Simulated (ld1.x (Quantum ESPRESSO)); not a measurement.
**Th, TM: a sweep of the radius of the d waves**

One potential is built and tested. Then the radius of the d waves is changed, to learn what it costs or gains.

Method: ld1.x (Quantum ESPRESSO) 7.5, PBEsol, scalar-relativistic.

2 further runs of the same task are left out: 2 that didn't finish.

## 1. The design

The settings as typed:

| Item | Value |
| --- | --- |
| element | thorium (Th, Z = 90) |
| type | norm-conserving Troullier–Martins (Kleinman–Bylander form) |
| frozen core | [Xe] 4f14 5d10 |
| valence charge | 12 |
| reference configuration | 5f0 6s2 6p6 6d1 7s0 7p0 (charge +3) |
| partial waves | 6s (bound): rc 2.25 bohr; 6p (bound): rc 2.85 bohr; 6d (bound): rc 0.72 bohr; 5f (bound, empty): rc 1.10 bohr |
| local potential | the f channel |
| core correction | not asked for |

The nodes and maxima of the atom's own shells, from an earlier all-electron run, set the scale for the radii.

All-electron outer shells of the reference configuration (PBEsol, scalar-relativistic, ld1.x):

| shell | level (eV) | outermost node (bohr) | outermost maximum (bohr) |
| --- | --- | --- | --- |
| 5p | -213.13 | 0.42 | 0.73 |
| 5d | -113.46 | 0.44 | 0.83 |
| 6s | -68.27 | 0.81 | 1.40 |
| 6p | -45.27 | 0.92 | 1.67 |
| 5f | -25.93 | 0.46 | 1.15 |
| 6d | -22.86 | 1.12 | 2.25 |
| 7s | -21.76 | 1.78 | 3.12 |
| 7p | -16.03 | 2.15 | 3.86 |

## 2. Generation of the first potential

Th.in reads:

```
 &input
   title='Th', zed=90., rel=1, dft='PBESOL', iswitch=3,
   config='[Rn] 5f0 6d1 7s0 7p0',
   nld=4, rlderiv=3.10, eminld=-7.0, emaxld=5.0, deld=0.02
 /
 &inputp
   pseudotype=2, tm=.true., lloc=3,
   nlcc=.false.,
   file_pseudopw='Th.UPF', file_wfcaegen='ae.wfc', file_wfcncgen='nc.wfc', file_beta='beta', file_chi='chi'
 /
4
6S  1  0   2.00   0.00  2.25  2.25  0.0
6P  2  1   6.00   0.00  2.85  2.85  0.0
6D  3  2   1.00   0.00  0.72  0.72  0.0
5F  4  3   0.00   0.00  1.10  1.10  0.0
 &test
   configts(1)='5f0 6s2 6p6 6d1 7s0 7p0'
 /
```

Launch:

```console
$ ld1.x < Th.in > Th.out
```

The output, Th.out (without the banner and most projector matrices):

```text
     Program LD1 v.7.5
     --------------------------- All-electron run ----------------------------

     Th
     scalar relativistic calculation

     atomic number is 90.00
     dft =PBESOL   lsd =0 sic =0 latt =0  beta=0.20 tr2=1.0E-14
     Exchange-correlation= PBESOL
                           (   1   4  10   8   0   0   0)
     mesh =1289 r(mesh) =  99.50325 a.u. xmin = -7.00 dx = 0.01250
     1 Ry =  13.60569312 eV, c = 137.03599908

     n l     nl                  e(Ry)          e(Ha)          e(eV)
     1 0     1S 1( 2.00)     -8088.5831     -4044.2915   -110050.7791
     2 0     2S 1( 2.00)     -1501.2745      -750.6373    -20425.8808
     2 1     2P 1( 6.00)     -1256.1100      -628.0550    -17090.2476
     3 0     3S 1( 2.00)      -377.5088      -188.7544     -5136.2692
     3 1     3P 1( 6.00)      -309.0980      -154.5490     -4205.4920
     4 0     4S 1( 2.00)       -96.1392       -48.0696     -1308.0401
     4 1     4P 1( 6.00)       -73.7822       -36.8911     -1003.8580
     3 2     3D 1(10.00)      -247.8861      -123.9431     -3372.6626
     5 0     5S 1( 2.00)       -22.4835       -11.2418      -305.9038
     5 1     5P 1( 6.00)       -15.6650        -7.8325      -213.1330
     4 2     4D 1(10.00)       -50.6534       -25.3267      -689.1746
     6 0     6S 1( 2.00)        -5.0174        -2.5087       -68.2657
     5 2     5D 1(10.00)        -8.3393        -4.1696      -113.4613
     4 3     4F 1(14.00)       -25.8847       -12.9424      -352.1793
     6 1     6P 1( 6.00)        -3.3270        -1.6635       -45.2665
     5 3     5F 1( 0.00)        -1.9061        -0.9530       -25.9335
     6 2     6D 1( 1.00)        -1.6799        -0.8400       -22.8563
     7 0     7S 1( 0.00)        -1.5996        -0.7998       -21.7634
     7 1     7P 1( 0.00)        -1.1784        -0.5892       -16.0330

     final scf error:  4.4E-15 reached in  27 iterations

     Etot =  -52879.309057 Ry,  -26439.654528 Ha, -719459.651583 eV

     Ekin =   61707.418569 Ry,   30853.709284 Ha,  839572.200458 eV
     Encl = -133294.192129 Ry,  -66647.096064 Ha,-1813559.873182 eV
     Eh   =   19600.045156 Ry,    9800.022578 Ha,  266672.199583 eV
     Exc  =    -892.580652 Ry,    -446.290326 Ha,  -12144.178440 eV

     normalization and overlap integrals

     s(1S/1S) =  1.000000  <r> =   0.0141  <r2> =    0.0003  r(max) =   0.0084
     s(2S/2S) =  1.000000  <r> =   0.0592  <r2> =    0.0042  r(max) =   0.0498
     s(2P/2P) =  1.000000  <r> =   0.0549  <r2> =    0.0037  r(max) =   0.0423
     s(3S/3S) =  1.000000  <r> =   0.1527  <r2> =    0.0267  r(max) =   0.1405
     s(3P/3P) =  1.000000  <r> =   0.1565  <r2> =    0.0284  r(max) =   0.1441
     s(4S/4S) =  1.000000  <r> =   0.3317  <r2> =    0.1241  r(max) =   0.3167
     s(4P/4P) =  1.000000  <r> =   0.3566  <r2> =    0.1443  r(max) =   0.3371
     s(3D/3D) =  1.000000  <r> =   0.1422  <r2> =    0.0236  r(max) =   0.1165
     s(5S/5S) =  1.000000  <r> =   0.6969  <r2> =    0.5427  r(max) =   0.6621
     s(5P/5P) =  1.000000  <r> =   0.7847  <r2> =    0.6907  r(max) =   0.7318
     s(4D/4D) =  1.000000  <r> =   0.3708  <r2> =    0.1582  r(max) =   0.3371
     s(6S/6S) =  1.000000  <r> =   1.5246  <r2> =    2.5897  r(max) =   1.4017
     s(5D/5D) =  1.000000  <r> =   0.9283  <r2> =    0.9784  r(max) =   0.8292
     s(4F/4F) =  1.000000  <r> =   0.3702  <r2> =    0.1610  r(max) =   0.2975
     s(6P/6P) =  1.000000  <r> =   1.8361  <r2> =    3.7674  r(max) =   1.6698
     s(5F/5F) =  1.000000  <r> =   1.4975  <r2> =    2.6944  r(max) =   1.1476
     s(6D/6D) =  1.000000  <r> =   2.5666  <r2> =    7.4289  r(max) =   2.2540
     s(7S/7S) =  1.000000  <r> =   3.3318  <r2> =   12.3159  r(max) =   3.1196
     s(7P/7P) =  1.000000  <r> =   4.0789  <r2> =   18.4519  r(max) =   3.8582

     ------------------------ End of All-electron run ------------------------

     --------------------- Generating NC pseudopotential ---------------------

      Generating local pot.: lloc=3, matching radius rcloc =   1.1000

      Wfc   6S  rcut= 2.226  Using Troullier-Martins method

      Wfc   6P  rcut= 2.858  Using Troullier-Martins method

      Wfc   6D  rcut= 0.723  Using Troullier-Martins method

       Warning: n=3, l=2 expected 0 nodes, found 1
       Setting wfc to zero for this iteration
       (This warning will only be printed once per wavefunction)

     ------------------- End of pseudopotential generation -------------------

     [... the all-electron block is printed once more ...]


     Computing logarithmic derivative in   3.10018

       Warning: n=1, l=0 expected 0 nodes, found 1
       Setting wfc to zero for this iteration
       (This warning will only be printed once per wavefunction)

       Warning: n=2, l=1 expected 0 nodes, found 1
       Setting wfc to zero for this iteration
       (This warning will only be printed once per wavefunction)

     Message from routine run_pseudo:
     Warning: convergence not achieved

       Warning: n=2, l=0 expected 1 nodes, found 2
       Setting wfc to zero for this iteration
       (This warning will only be printed once per wavefunction)

     [... 2 repeated lines left out ...]
       (This warning will only be printed once per wavefunction)

     Computing logarithmic derivative in   3.10018
     Computing the partial wave expansion
     R is outside the sphere for l=    0 j= 0.00
     R is outside the sphere for l=    1 j= 0.00
     R is outside the sphere for l=    2 j= 0.00
       no projector for channel:   3

     ---------------------- Testing the pseudopotential ----------------------

     Th
     scalar relativistic calculation

     atomic number is 90.00   valence charge is 12.00
     dft =PBESOL   lsd =0 sic =0 latt =0  beta=0.20 tr2=1.0E-14
     mesh =1289 r(mesh) =  99.50325 xmin = -7.00 dx = 0.01250

     n l     nl             e AE (Ry)        e PS (Ry)    De AE-PS (Ry)
     4 3     5F   1( 0.00)       -1.90608       -1.90582       -0.00026
     1 0     6S   1( 2.00)       -5.01744       -5.01744        0.00000
     2 1     6P   1( 6.00)       -3.32703       -3.32703        0.00000
     3 2     6D   1( 1.00)       -1.67991       -1.67991        0.00000
     2 0     7S   1( 0.00)       -1.59958       -1.59958        0.00000
     3 1     7P   1( 0.00)       -1.17840       -1.17840        0.00000

     eps = 8.2E-11  iter =201

     Etot =  -52879.309057 Ry,  -26439.654528 Ha, -719459.651583 eV
     Etotps =   -62.639779 Ry,     -31.319890 Ha,    -852.257614 eV

     Ekin =      10.670875 Ry,       5.335438 Ha,     145.184653 eV
     Encl =    -125.088804 Ry,     -62.544402 Ha,   -1701.919876 eV
     Ehrt =      32.972830 Ry,      16.486415 Ha,     448.618207 eV
     Ecxc =      -6.649821 Ry,      -3.324910 Ha,     -90.475423 eV
     Epseu=      25.455140 Ry,      12.727570 Ha,     346.334825 eV

     ---------------------- End of pseudopotential test ----------------------
```

It took 6.2 s on 1 thread, shared host. (Generation and the later configuration tests together.)

All-electron and pseudo partial waves u(r) = r·R(r), from the program's wave files:

```
r (bohr)    5f AE   5f PS
   0.143  -0.2619  0.0046
   0.285  -0.3877  0.0593
   0.428  -0.0869  0.2146
   0.570   0.2860  0.4300
   0.713   0.5761  0.6260
   0.855   0.7531  0.7622
   0.998   0.8399  0.8401
   1.140   0.8631  0.8631
   1.283   0.8467  0.8467
   1.425   0.8069  0.8069
   1.568   0.7538  0.7538
   1.710   0.6946  0.6946
   1.853   0.6331  0.6331
   1.995   0.5727  0.5727
   2.138   0.5144  0.5144
   2.280   0.4598  0.4598
   2.423   0.4088  0.4088
   2.565   0.3624  0.3624
   2.708   0.3199  0.3199
   2.850   0.2817  0.2817
   2.992   0.2476  0.2476
   3.135   0.2168  0.2168
   3.278   0.1895  0.1895
   3.420   0.1656  0.1656
   3.563   0.1443  0.1443
   3.705   0.1257  0.1257
```

## 3. Transferability test

Th.test.in reads:

```
 &input
   title='Th', zed=90., rel=1, dft='PBESOL', iswitch=2,
   config='[Rn] 5f0 6d1 7s0 7p0'
 /
 &test
   file_pseudo='Th.UPF', nconf=8,
   configts(1)='5f0 6s2 6p6 6d1 7s0 7p0',
   configts(2)='5f0 6s2 6p6 6d2 7s2 7p0',
   configts(3)='5f0 6s2 6p6 6d2 7s1 7p0',
   configts(4)='5f0 6s2 6p6 6d2 7s0 7p0',
   configts(5)='5f0 6s2 6p6 6d1 7s2 7p1',
   configts(6)='5f0 6s2 6p6 6d2 7s1 7p1',
   configts(7)='5f0 6s2 6p6 6d2 7s0 7p2',
   configts(8)='5f1 6s2 6p6 6d1 7s2 7p0'
 /
```

Launch:

```console
$ ld1.x < Th.test.in > Th.test.out
```

Th.test.out, the pseudopotential blocks, each with the warnings that came before it:

```text
     Warning: convergence not achieved
     Warning: n=1, l=0 expected 0 nodes, found 1
     Warning: n=2, l=0 expected 1 nodes, found 2
     Warning: n=2, l=1 expected 0 nodes, found 1
     ---------------------- Testing the pseudopotential ----------------------

     Th
     scalar relativistic calculation

     atomic number is 90.00   valence charge is 12.00
     dft =PBESOL   lsd =0 sic =0 latt =0  beta=0.20 tr2=1.0E-14
     mesh =1289 r(mesh) =  99.50325 xmin = -7.00 dx = 0.01250

     n l     nl             e AE (Ry)        e PS (Ry)    De AE-PS (Ry)
     4 3     5F   1( 0.00)       -1.90608       -1.90582       -0.00026
     1 0     6S   1( 2.00)       -5.01744       -5.01744        0.00000
     2 1     6P   1( 6.00)       -3.32703       -3.32703        0.00000
     3 2     6D   1( 1.00)       -1.67991       -1.67991        0.00000
     2 0     7S   1( 0.00)       -1.59958       -1.59958        0.00000
     3 1     7P   1( 0.00)       -1.17840       -1.17840        0.00000

     eps = 4.3E-12  iter =201

     Etot =  -52879.309057 Ry,  -26439.654528 Ha, -719459.651582 eV
     Etotps =   -62.639779 Ry,     -31.319890 Ha,    -852.257614 eV

     Ekin =      10.670875 Ry,       5.335438 Ha,     145.184653 eV
     Encl =    -125.088804 Ry,     -62.544402 Ha,   -1701.919876 eV
     Ehrt =      32.972830 Ry,      16.486415 Ha,     448.618207 eV
     Ecxc =      -6.649821 Ry,      -3.324910 Ha,     -90.475423 eV
     Epseu=      25.455140 Ry,      12.727570 Ha,     346.334825 eV

     ---------------------- End of pseudopotential test ----------------------

     BEWARE! Errors in PS-KS equations
     Warning: n=4, l=3 expected 0 nodes, found 1
     ---------------------- Testing the pseudopotential ----------------------

     Th
     scalar relativistic calculation

     atomic number is 90.00   valence charge is 12.00
     dft =PBESOL   lsd =0 sic =0 latt =0  beta=0.20 tr2=1.0E-14
     mesh =1289 r(mesh) =  99.50325 xmin = -7.00 dx = 0.01250

     n l     nl             e AE (Ry)        e PS (Ry)    De AE-PS (Ry)
     4 3     5F   1( 0.00)       -0.28212       -0.28212        0.00000
     1 0     6S   1( 2.00)       -3.37768       -0.01425       -3.36343  !
     2 1     6P   1( 6.00)       -1.71611       -0.00018       -1.71594  !
     3 2     6D   1( 2.00)       -0.22803       -0.04597       -0.18206  !
     2 0     7S   1( 2.00)       -0.32688       -0.00883       -0.31806  !
     3 1     7P   1( 0.00)       -0.09028       -0.09028        0.00000

     eps = 3.8E-15  iter = 44

     Etot =  -52882.097885 Ry,  -26441.048942 Ha, -719497.595521 eV
     Etotps =    -0.139145 Ry,      -0.069573 Ha,      -1.893168 eV
     dEtot_ae =      -2.788828 Ry
     dEtot_ps =      62.500634 Ry,   Delta E=     -65.289462 Ry

     Ekin =      -0.139145 Ry,      -0.069573 Ha,      -1.893168 eV
     Encl =       0.000000 Ry,       0.000000 Ha,       0.000000 eV
     Ehrt =       0.000000 Ry,       0.000000 Ha,       0.000000 eV
     Ecxc =       0.000000 Ry,       0.000000 Ha,       0.000000 eV

     ---------------------- End of pseudopotential test ----------------------

     BEWARE! Errors in PS-KS equations
     ---------------------- Testing the pseudopotential ----------------------

     Th
     scalar relativistic calculation

     atomic number is 90.00   valence charge is 12.00
     dft =PBESOL   lsd =0 sic =0 latt =0  beta=0.20 tr2=1.0E-14
     mesh =1289 r(mesh) =  99.50325 xmin = -7.00 dx = 0.01250

     n l     nl             e AE (Ry)        e PS (Ry)    De AE-PS (Ry)
     4 3     5F   1( 0.00)       -0.72288       -0.72288        0.00000
     1 0     6S   1( 2.00)       -3.82097       -3.46002       -0.36095  !
     2 1     6P   1( 6.00)       -2.15822       -1.81834       -0.33988  !
     3 2     6D   1( 2.00)       -0.63815       -0.63815        0.00000
     2 0     7S   1( 1.00)       -0.69856       -0.69856        0.00000
     3 1     7P   1( 0.00)       -0.40172       -0.40172        0.00000

     eps = 3.7E-26  iter =  6

     Etot =  -52881.588510 Ry,  -26440.794255 Ha, -719490.665122 eV
     Etotps =   -19.804902 Ry,      -9.902451 Ha,    -269.459419 eV
     dEtot_ae =      -2.279453 Ry
     dEtot_ps =      42.834877 Ry,   Delta E=     -45.114330 Ry

     Ekin =     -19.804902 Ry,      -9.902451 Ha,    -269.459419 eV
     Encl =       0.000000 Ry,       0.000000 Ha,       0.000000 eV
     Ehrt =       0.000000 Ry,       0.000000 Ha,       0.000000 eV
     Ecxc =       0.000000 Ry,       0.000000 Ha,       0.000000 eV

     ---------------------- End of pseudopotential test ----------------------

     BEWARE! Errors in PS-KS equations
     ---------------------- Testing the pseudopotential ----------------------

     Th
     scalar relativistic calculation

     atomic number is 90.00   valence charge is 12.00
     dft =PBESOL   lsd =0 sic =0 latt =0  beta=0.20 tr2=1.0E-14
     mesh =1289 r(mesh) =  99.50325 xmin = -7.00 dx = 0.01250

     n l     nl             e AE (Ry)        e PS (Ry)    De AE-PS (Ry)
     4 3     5F   1( 0.00)       -1.22500       -1.22500        0.00000
     1 0     6S   1( 2.00)       -4.32741       -5.45664        1.12923  !
     2 1     6P   1( 6.00)       -2.66000       -2.20655       -0.45345  !
     3 2     6D   1( 2.00)       -1.09488       -1.09488        0.00000
     2 0     7S   1( 0.00)       -1.09973       -1.09973        0.00000
     3 1     7P   1( 0.00)       -0.74622       -0.74622        0.00000

     eps = 5.6E-15  iter = 24

     Etot =  -52880.691621 Ry,  -26440.345811 Ha, -719478.462329 eV
     Etotps =   -26.342313 Ry,     -13.171157 Ha,    -358.405432 eV
     dEtot_ae =      -1.382564 Ry
     dEtot_ps =      36.297466 Ry,   Delta E=     -37.680030 Ry

     Ekin =     -26.342313 Ry,     -13.171157 Ha,    -358.405432 eV
     Encl =       0.000000 Ry,       0.000000 Ha,       0.000000 eV
     Ehrt =       0.000000 Ry,       0.000000 Ha,       0.000000 eV
     Ecxc =       0.000000 Ry,       0.000000 Ha,       0.000000 eV

     ---------------------- End of pseudopotential test ----------------------

     BEWARE! Errors in PS-KS equations
     ---------------------- Testing the pseudopotential ----------------------

     Th
     scalar relativistic calculation

     atomic number is 90.00   valence charge is 12.00
     dft =PBESOL   lsd =0 sic =0 latt =0  beta=0.20 tr2=1.0E-14
     mesh =1289 r(mesh) =  99.50325 xmin = -7.00 dx = 0.01250

     n l     nl             e AE (Ry)        e PS (Ry)    De AE-PS (Ry)
     4 3     5F   1( 0.00)       -0.46022       -0.46022        0.00000
     1 0     6S   1( 2.00)       -3.56297       -5.55484        1.99187  !
     2 1     6P   1( 6.00)       -1.88930       -1.50587       -0.38344  !
     3 2     6D   1( 1.00)       -0.35130       -0.35130        0.00000
     2 0     7S   1( 2.00)       -0.41649       -0.41649        0.00000
     3 1     7P   1( 1.00)       -0.15041       -0.15041        0.00000

     eps = 1.0E-15  iter = 19

     Etot =  -52881.928890 Ry,  -26440.964445 Ha, -719495.296229 eV
     Etotps =   -21.479568 Ry,     -10.739784 Ha,    -292.244407 eV
     dEtot_ae =      -2.619833 Ry
     dEtot_ps =      41.160212 Ry,   Delta E=     -43.780045 Ry

     Ekin =     -21.479568 Ry,     -10.739784 Ha,    -292.244407 eV
     Encl =       0.000000 Ry,       0.000000 Ha,       0.000000 eV
     Ehrt =       0.000000 Ry,       0.000000 Ha,       0.000000 eV
     Ecxc =       0.000000 Ry,       0.000000 Ha,       0.000000 eV

     ---------------------- End of pseudopotential test ----------------------

     BEWARE! Errors in PS-KS equations
     ---------------------- Testing the pseudopotential ----------------------

     Th
     scalar relativistic calculation

     atomic number is 90.00   valence charge is 12.00
     dft =PBESOL   lsd =0 sic =0 latt =0  beta=0.20 tr2=1.0E-14
     mesh =1289 r(mesh) =  99.50325 xmin = -7.00 dx = 0.01250

     n l     nl             e AE (Ry)        e PS (Ry)    De AE-PS (Ry)
     4 3     5F   1( 0.00)       -0.37761       -0.37761        0.00000
     1 0     6S   1( 2.00)       -3.47570       -0.92422       -2.55147  !
     2 1     6P   1( 6.00)       -1.81224       -0.41742       -1.39482  !
     3 2     6D   1( 2.00)       -0.30356       -0.39463        0.09107  !
     2 0     7S   1( 1.00)       -0.38580       -0.38580        0.00000
     3 1     7P   1( 1.00)       -0.13717       -0.04115       -0.09602  !

     eps = 2.8E-16  iter = 27

     Etot =  -52881.855255 Ry,  -26440.927627 Ha, -719494.294371 eV
     Etotps =    -5.569170 Ry,      -2.784585 Ha,     -75.772412 eV
     dEtot_ae =      -2.546198 Ry
     dEtot_ps =      57.070610 Ry,   Delta E=     -59.616808 Ry

     Ekin =      -5.569170 Ry,      -2.784585 Ha,     -75.772412 eV
     Encl =       0.000000 Ry,       0.000000 Ha,       0.000000 eV
     Ehrt =       0.000000 Ry,       0.000000 Ha,       0.000000 eV
     Ecxc =       0.000000 Ry,       0.000000 Ha,       0.000000 eV

     ---------------------- End of pseudopotential test ----------------------

     BEWARE! Errors in PS-KS equations
     ---------------------- Testing the pseudopotential ----------------------

     Th
     scalar relativistic calculation

     atomic number is 90.00   valence charge is 12.00
     dft =PBESOL   lsd =0 sic =0 latt =0  beta=0.20 tr2=1.0E-14
     mesh =1289 r(mesh) =  99.50325 xmin = -7.00 dx = 0.01250

     n l     nl             e AE (Ry)        e PS (Ry)    De AE-PS (Ry)
     4 3     5F   1( 0.00)       -0.46542       -0.46542        0.00000
     1 0     6S   1( 2.00)       -3.56622       -0.98687       -2.57935  !
     2 1     6P   1( 6.00)       -1.90031       -0.15490       -1.74541  !
     3 2     6D   1( 2.00)       -0.37045       -0.11113       -0.25931  !
     2 0     7S   1( 0.00)       -0.43516       -0.43516        0.00000
     3 1     7P   1( 2.00)       -0.17522       -0.00232       -0.17291  !

     eps = 4.4E-16  iter = 26

     Etot =  -52881.600988 Ry,  -26440.800494 Ha, -719490.834898 eV
     Etotps =    -3.130044 Ry,      -1.565022 Ha,     -42.586416 eV
     dEtot_ae =      -2.291931 Ry
     dEtot_ps =      59.509735 Ry,   Delta E=     -61.801667 Ry

     Ekin =      -3.130044 Ry,      -1.565022 Ha,     -42.586416 eV
     Encl =       0.000000 Ry,       0.000000 Ha,       0.000000 eV
     Ehrt =       0.000000 Ry,       0.000000 Ha,       0.000000 eV
     Ecxc =       0.000000 Ry,       0.000000 Ha,       0.000000 eV

     ---------------------- End of pseudopotential test ----------------------

     BEWARE! Errors in PS-KS equations
     ---------------------- Testing the pseudopotential ----------------------

     Th
     scalar relativistic calculation

     atomic number is 90.00   valence charge is 12.00
     dft =PBESOL   lsd =0 sic =0 latt =0  beta=0.20 tr2=1.0E-14
     mesh =1289 r(mesh) =  99.50325 xmin = -7.00 dx = 0.01250

     n l     nl             e AE (Ry)        e PS (Ry)    De AE-PS (Ry)
     4 3     5F   1( 1.00)       -0.09458       -0.23484        0.14026  !
     1 0     6S   1( 2.00)       -3.18872       -3.71725        0.52852  !
     2 1     6P   1( 6.00)       -1.57544       -1.08799       -0.48745  !
     3 2     6D   1( 1.00)       -0.17523       -0.17523        0.00000
     2 0     7S   1( 2.00)       -0.30213       -0.30213        0.00000
     3 1     7P   1( 0.00)       -0.08527       -0.08527        0.00000

     eps = 1.3E-15  iter = 68

     Etot =  -52882.085324 Ry,  -26441.042662 Ha, -719497.424616 eV
     Etotps =   -14.976748 Ry,      -7.488374 Ha,    -203.769036 eV
     dEtot_ae =      -2.776267 Ry
     dEtot_ps =      47.663031 Ry,   Delta E=     -50.439298 Ry

     Ekin =     -14.976748 Ry,      -7.488374 Ha,    -203.769036 eV
     Encl =       0.000000 Ry,       0.000000 Ha,       0.000000 eV
     Ehrt =       0.000000 Ry,       0.000000 Ha,       0.000000 eV
     Ecxc =       0.000000 Ry,       0.000000 Ha,       0.000000 eV

     ---------------------- End of pseudopotential test ----------------------
```

7 tests gave no usable energy difference (5f0 6s2 6p6 6d2 7s2 7p0; 5f0 6s2 6p6 6d2 7s1 7p0; 5f0 6s2 6p6 6d2 7s0 7p0; 5f0 6s2 6p6 6d1 7s2 7p1; others).

[end of part 1 of 2]
